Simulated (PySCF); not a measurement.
# One shape, several levels: CH7NO2Si2 (SMILES NC(=O)[SiH2]O[SiH3])

Wanted: a comparison of 6 runs (B2PLYP/3-21G, B3LYP/6-31G*, TPSSh/cc-pVDZ, BP86/6-311G**, BLYP/aug-cc-pVDZ) of CH7NO2Si2. 

Program for the calculation: PySCF 2.14.0.

## Step 1: The system as given

CH7NO2Si2: 13 atoms, total charge 0, spin state singlet. SMILES: `NC(=O)[SiH2]O[SiH3]`. The shape is that of a GFN2-xTB optimisation. This is one conformer, not always the lowest.

Bond lengths: N1–C2 1.351 Å, C2–O3 1.217 Å, C2–Si4 1.918 Å, Si4–O5 1.625 Å, O5–Si6 1.627 Å, N1–H7 1.009 Å, N1–H8 1.004 Å, Si4–H9 1.460 Å, Si4–H10 1.460 Å, Si6–H11 1.460 Å, Si6–H12 1.462 Å, Si6–H13 1.459 Å. Some angles: N1–C2–O3 121.8°, N1–C2–Si4 117.2°, O3–C2–Si4 121.0°, C2–Si4–O5 105.2°, Si4–O5–Si6 154.7°, C2–N1–H7 120.1°, C2–N1–H8 120.6°, C2–Si4–H9 110.8°, C2–Si4–H10 110.5°, O5–Si4–H9 108.6°.

## Step 2: The energy at B2PLYP/3-21G (run 1)

Input file job.py:

```python
# NC(=O)[SiH2]O[SiH3]
from pyscf import gto, dft, mp

system = gto.M(
    atom='''
N      2.791900    -2.309359    -2.013201
C      1.087462    -3.568559    -0.589009
O      1.122271    -5.860759    -0.402115
Si    -1.402555    -1.591263     1.149124
O     -0.794800     1.320616     0.386298
Si    -1.109893     4.371333     0.590048
H      4.138973    -3.268433    -2.962410
H      2.722245    -0.418971    -2.156537
H     -3.939928    -2.218349     0.268549
H     -1.137823    -1.884851     3.879702
H      0.364604     5.184161     2.775951
H     -0.055161     5.275643    -1.797375
H     -3.787276     4.968770     0.870994
''',
    charge=0,
    unit='bohr',
    basis='3-21g',
    max_memory=1860,
    verbose=4,
)

ks = dft.RKS(system)
ks.xc = '0.53*HF + 0.47*B88, 0.73*LYP'
ks.conv_tol = 1e-10
ks.grids.level = 5
ks.kernel()
if not ks.converged:
    ks = ks.newton().run(ks.mo_coeff, ks.mo_occ)

pt = mp.MP2(ks, frozen=14).run()
etot = ks.e_tot + 0.27 * pt.e_corr
print('PT2 part  %.8f' % (0.27 * pt.e_corr))
print(f'total energy: {etot:.8f} hartree')
ks.analyze()
```

On the command line:

```bash
$ OMP_NUM_THREADS=1 python job.py
```

Standard output:

```text
PySCF version 2.14.0

[... 100 lines left out ...]
Nuclear Repulsion Energy =             363.686601895434933
[... 9 lines left out ...]
MO #4   energy= -19.5854284099262  occ= 2
[... 7 lines left out ...]
MO #12  energy= -3.89054944707017  occ= 2
[... 7 lines left out ...]
MO #20  energy= -0.621578711842707 occ= 2
[... 7 lines left out ...]
MO #28  energy= -0.420639249962546 occ= 2
[... 7 lines left out ...]
MO #36  energy= 0.140539562963288  occ= 0
[... 7 lines left out ...]
MO #44  energy= 0.330931629556316  occ= 0
[... 7 lines left out ...]
MO #52  energy= 0.562820346663783  occ= 0
[... 7 lines left out ...]
MO #60  energy= 1.18521512599304   occ= 0
[... 7 lines left out ...]
MO #68  energy= 1.6771303812705    occ= 0
[... 7 lines left out ...]
MO #76  energy= 3.3811765420875    occ= 0
[... 53 lines left out ...]
pop of  5 Si 3s           1.01782
pop of  5 Si 4s           0.00589
pop of  5 Si 2px          1.99968
pop of  5 Si 2py          1.99950
pop of  5 Si 2pz          1.99969
pop of  5 Si 3px          0.85468
pop of  5 Si 3py          0.47701
pop of  5 Si 3pz          0.85899
pop of  5 Si 4px          0.02003
pop of  5 Si 4py          0.00889
pop of  5 Si 4pz          0.01935
pop of  6 H 1s            0.76300
pop of  6 H 2s            0.01432
pop of  7 H 1s            0.75919
pop of  7 H 2s            0.01431
pop of  8 H 1s            1.10871
pop of  8 H 2s            0.00311
pop of  9 H 1s            1.11141
pop of  9 H 2s            0.00321
pop of  10 H 1s           1.11278
pop of  10 H 2s           0.00292
pop of  11 H 1s           1.10908
pop of  11 H 2s           0.00241
pop of  12 H 1s           1.11397
pop of  12 H 2s           0.00305
 ** Mulliken atomic charges  **
charge of    0N =     -0.38658
charge of    1C =      0.16948
charge of    2O =     -0.44928
charge of    3Si =      0.82681
charge of    4O =     -0.77783
charge of    5Si =      0.73886
charge of    6H =      0.22268
charge of    7H =      0.22649
charge of    8H =     -0.11181
charge of    9H =     -0.11462
charge of   10H =     -0.11570
charge of   11H =     -0.11149
charge of   12H =     -0.11702
Dipole moment(X, Y, Z, Debye):  0.22019,  3.98923, -0.41381
```

Wall time 47 s (1 thread of Intel Xeon at 2.50GHz (Skylake/Cascade Lake), shared host); peak memory 0.42 GiB.

## Step 3: Energy and gradient at B3LYP/6-31G(d) (spherical functions) (run 2)

Input file run.py:

```python
from pyscf import gto, dft

mol = gto.Mole()
mol.atom = '''
N      1.477410    -1.222060    -1.065340
C      0.575460    -1.888400    -0.311690
O      0.593880    -3.101380    -0.212790
Si    -0.742200    -0.842060     0.608090
O     -0.420590     0.698840     0.204420
Si    -0.587330     2.313210     0.312240
H      2.190250    -1.729580    -1.567640
H      1.440550    -0.221710    -1.141190
H     -2.084920    -1.173900     0.142110
H     -0.602110    -0.997420     2.053050
H      0.192940     2.743340     1.468970
H     -0.029190     2.791750    -0.951130
H     -2.004140     2.629360     0.460910
'''
mol.charge = 0
mol.spin = 0
mol.basis = '6-31g*'
mol.verbose = 3
mol.max_memory = 1860
mol.build()

ks = dft.RKS(mol, xc='b3lyp')
ks.grids.level = 5
ks.conv_tol = 1e-10
ks.kernel()
if not ks.converged:
    ks = ks.newton().run(ks.mo_coeff, ks.mo_occ)

energy = ks.e_tot
print('Final energy', energy)
grad = ks.nuc_grad_method().kernel()
dip = ks.dip_moment()
pop, q = ks.mulliken_pop()
```

On the command line:

```bash
$ OMP_NUM_THREADS=1 python run.py
```

Standard output:

```text
converged SCF energy = -826.569501323615
Final energy -826.569501323615
[... 8 lines left out ...]
Dipole moment(X, Y, Z, Debye):  0.49475,  3.75249, -0.65239
[... 81 lines left out ...]
pop of  5 Si 2pz          1.98826
pop of  5 Si 3px          0.67845
pop of  5 Si 3py          0.45040
pop of  5 Si 3pz          0.67822
pop of  5 Si 4px          0.11821
pop of  5 Si 4py          0.00053
pop of  5 Si 4pz          0.11828
pop of  5 Si 3dxy         0.04860
pop of  5 Si 3dyz         0.05660
pop of  5 Si 3dz^2        0.04677
pop of  5 Si 3dxz         0.03402
pop of  5 Si 3dx2-y2      0.07143
pop of  6 H 1s            0.49968
pop of  6 H 2s            0.16419
pop of  7 H 1s            0.50357
pop of  7 H 2s            0.14448
pop of  8 H 1s            0.52049
pop of  8 H 2s            0.55596
pop of  9 H 1s            0.52047
pop of  9 H 2s            0.56016
pop of  10 H 1s           0.52235
pop of  10 H 2s           0.55952
pop of  11 H 1s           0.52257
pop of  11 H 2s           0.56509
pop of  12 H 1s           0.52223
pop of  12 H 2s           0.56123
 ** Mulliken atomic charges  **
charge of    0N =     -0.70999
charge of    1C =      0.34018
charge of    2O =     -0.44961
charge of    3Si =      0.59981
charge of    4O =     -0.63786
charge of    5Si =      0.57946
charge of    6H =      0.33613
charge of    7H =      0.35195
charge of    8H =     -0.07645
charge of    9H =     -0.08063
charge of   10H =     -0.08187
charge of   11H =     -0.08766
charge of   12H =     -0.08346
```

Run time: 2.2 min. Hardware: 1 thread of Intel Xeon at 2.50GHz (Skylake/Cascade Lake), shared host; peak memory 1.1 GiB.

Run 3 isn't shown in full; the table further down has it.

## Step 4: Energy and forces at TPSSh/cc-pVDZ (run 4)

Input file input.py:

```python
from pyscf import gto, dft

mol = gto.Mole()
mol.atom = '''
N      2.791900    -2.309359    -2.013201
C      1.087462    -3.568559    -0.589009
O      1.122271    -5.860759    -0.402115
Si    -1.402555    -1.591263     1.149124
O     -0.794800     1.320616     0.386298
Si    -1.109893     4.371333     0.590048
H      4.138973    -3.268433    -2.962410
H      2.722245    -0.418971    -2.156537
H     -3.939928    -2.218349     0.268549
H     -1.137823    -1.884851     3.879702
H      0.364604     5.184161     2.775951
H     -0.055161     5.275643    -1.797375
H     -3.787276     4.968770     0.870994
'''
mol.verbose = 4
mol.max_memory = 1860
mol.basis = 'cc-pvdz'
mol.spin = 0
mol.unit = 'bohr'
mol.build()

ks = dft.RKS(mol)
ks.xc = 'tpssh'
ks.grids.level = 5
ks.conv_tol = 1e-10
ks.kernel()
if not ks.converged:
    ks = ks.newton().run(ks.mo_coeff, ks.mo_occ)

e_tot = ks.e_tot
print('E = %.10f Eh' % e_tot)
grad = ks.nuc_grad_method().kernel()
ks.analyze()
```

On the command line:

```bash
$ OMP_NUM_THREADS=1 python input.py
```

Standard output:

```text
PySCF version 2.14.0

[... 99 lines left out ...]
Total Energy =                        -826.622598065818011
[... 13 lines left out ...]
MO #7   energy= -5.25466222034722  occ= 2
[... 11 lines left out ...]
MO #19  energy= -0.567722337474103 occ= 2
[... 11 lines left out ...]
MO #31  energy= -0.247414446921407 occ= 2
[... 11 lines left out ...]
MO #43  energy= 0.143116414253731  occ= 0
[... 11 lines left out ...]
MO #55  energy= 0.413497059015448  occ= 0
[... 11 lines left out ...]
MO #67  energy= 0.679265171642681  occ= 0
[... 11 lines left out ...]
MO #79  energy= 1.07857898634532   occ= 0
[... 11 lines left out ...]
MO #91  energy= 1.50327989831599   occ= 0
[... 11 lines left out ...]
MO #103 energy= 1.83054647995204   occ= 0
[... 11 lines left out ...]
MO #115 energy= 2.59621202693244   occ= 0
[... 11 lines left out ...]
MO #127 energy= 3.47468325063809   occ= 0
[... 104 lines left out ...]
pop of  8 H 1s            1.10549
pop of  8 H 2s            0.00572
pop of  8 H 2px           0.00404
pop of  8 H 2py           0.00037
pop of  8 H 2pz           0.00069
pop of  9 H 1s            1.10766
pop of  9 H 2s            0.00571
pop of  9 H 2px           0.00013
pop of  9 H 2py           0.00025
pop of  9 H 2pz           0.00471
pop of  10 H 1s           1.11199
pop of  10 H 2s           0.00527
pop of  10 H 2px          0.00154
pop of  10 H 2py          0.00041
pop of  10 H 2pz          0.00315
pop of  11 H 1s           1.11084
pop of  11 H 2s           0.00479
pop of  11 H 2px          0.00075
pop of  11 H 2py          0.00047
pop of  11 H 2pz          0.00373
pop of  12 H 1s           1.11213
pop of  12 H 2s           0.00535
pop of  12 H 2px          0.00473
pop of  12 H 2py          0.00030
pop of  12 H 2pz          0.00007
 ** Mulliken atomic charges  **
charge of    0N =     -0.37043
charge of    1C =      0.18294
charge of    2O =     -0.46120
charge of    3Si =      0.83785
charge of    4O =     -0.82217
charge of    5Si =      0.77876
charge of    6H =      0.22482
charge of    7H =      0.22973
charge of    8H =     -0.11632
charge of    9H =     -0.11847
charge of   10H =     -0.12236
charge of   11H =     -0.12058
charge of   12H =     -0.12258
Dipole moment(X, Y, Z, Debye):  0.54765,  3.51724, -0.68550
```

Run time: 3.6 min. Hardware: 1 thread of Intel Xeon at 2.50GHz (Skylake/Cascade Lake), shared host; peak memory 1.4 GiB.

Run 5 isn't shown in full; the table further down has it.

## Step 5: Energy and forces at BLYP/aug-cc-pVDZ (run 6)

Input file calc.py:

```python
# NC(=O)[SiH2]O[SiH3]
from pyscf import gto, dft

mol = gto.M(
    atom='''
N    1.477410  -1.222060  -1.065340
C    0.575460  -1.888400  -0.311690
O    0.593880  -3.101380  -0.212790
Si  -0.742200  -0.842060   0.608090
O   -0.420590   0.698840   0.204420
Si  -0.587330   2.313210   0.312240
H    2.190250  -1.729580  -1.567640
H    1.440550  -0.221710  -1.141190
H   -2.084920  -1.173900   0.142110
H   -0.602110  -0.997420   2.053050
H    0.192940   2.743340   1.468970
H   -0.029190   2.791750  -0.951130
H   -2.004140   2.629360   0.460910
''',
    max_memory=1860,
    charge=0,
    basis='aug-cc-pvdz',
    verbose=4,
)

mf = dft.RKS(mol, xc='blyp')
mf.grids.level = 5
mf.conv_tol = 1e-10
mf.kernel()
if not mf.converged:
    mf = mf.newton().run(mf.mo_coeff, mf.mo_occ)

e_final = mf.e_tot
print('E(%s) = %.9f' % ('BLYP', e_final))
grad = mf.nuc_grad_method().kernel()
dip = mf.dip_moment()
pop, q = mf.mulliken_pop()
```

On the command line:

```bash
$ OMP_NUM_THREADS=1 python calc.py
```

Standard output:

```text
PySCF version 2.14.0

[... 91 lines left out ...]
converged SCF energy = -826.524673282058
[... 13 lines left out ...]
Dipole moment(X, Y, Z, Debye):  0.50048,  3.65598, -0.67558
[... 184 lines left out ...]
pop of  10 H 2s          -0.30940
pop of  10 H 3s           0.01034
pop of  10 H 2px          0.00341
pop of  10 H 2py          0.00124
pop of  10 H 2pz          0.00608
pop of  10 H 3px         -0.00604
pop of  10 H 3py          0.00862
pop of  10 H 3pz         -0.00891
pop of  11 H 1s           0.77202
pop of  11 H 2s          -0.31969
pop of  11 H 3s          -0.00381
pop of  11 H 2px          0.00221
pop of  11 H 2py          0.00122
pop of  11 H 2pz          0.00699
pop of  11 H 3px          0.00151
pop of  11 H 3py          0.00676
pop of  11 H 3pz         -0.01680
pop of  12 H 1s           0.77062
pop of  12 H 2s          -0.30142
pop of  12 H 3s           0.01025
pop of  12 H 2px          0.00867
pop of  12 H 2py          0.00098
pop of  12 H 2pz          0.00117
pop of  12 H 3px         -0.01271
pop of  12 H 3py          0.00730
pop of  12 H 3pz          0.00468
 ** Mulliken atomic charges  **
charge of    0N =      0.39173
charge of    1C =      0.46495
charge of    2O =     -0.51385
charge of    3Si =     -0.79541
charge of    4O =     -0.81098
charge of    5Si =     -1.18850
charge of    6H =     -0.21683
charge of    7H =     -0.12165
charge of    8H =      0.62381
charge of    9H =      0.58354
charge of   10H =      0.52314
charge of   11H =      0.54959
charge of   12H =      0.51046
```

Wall time 13 min (1 thread of Intel Xeon at 2.50GHz (Skylake/Cascade Lake), shared host); peak memory 1.7 GiB.

## Step 6: The series

```csv
run,level,task,frozen core orbitals,energy (Eh),dipole moment (D),HOMO energy (eV),LUMO energy (eV),wall time
1,B2PLYP/3-21G,energy,14,-821.538186,4.02,-7.68,1.71,47 s
2,B3LYP/6-31G* (spherical functions),gradient,–,-826.569501,3.84,-6.29,-0.10,2.2 min
3,B3LYP/6-31G* (Cartesian functions),gradient,–,-826.577385,3.85,-6.30,-0.14,2.2 min
4,TPSSh/cc-pVDZ,gradient,–,-826.622598,3.63,-5.74,-0.24,3.6 min
5,BP86/6-311G**,gradient,–,-826.719057,3.72,-5.39,-1.11,3.5 min
6,BLYP/aug-cc-pVDZ,gradient,–,-826.524673,3.75,-5.44,-1.28,13 min
```

## Step 7: Summary of results

| quantity | value |
| --- | --- |
| run 6: total energy | -826.52467 Eh |
| run 6: dipole moment | 3.75 D |
| run 6: HOMO energy | -5.44 eV |
| run 6: LUMO energy | -1.28 eV |
| run 6: HOMO–LUMO gap | 4.16 eV |
| run 6: largest force on an atom | 2.310 eV/Å |

In words: The dipole moment (its size) runs from 3.63 D (TPSSh/cc-pVDZ) to 4.02 D (B2PLYP/3-21G). The two ends differ in method and basis. A double hybrid's value is that of its SCF part. The HOMO–LUMO gap runs from 4.16 eV (BLYP/aug-cc-pVDZ) to 9.39 eV (B2PLYP/3-21G). Totals of different functionals can't be ranked against each other. All runs together took 26 min, the longest 13 min.
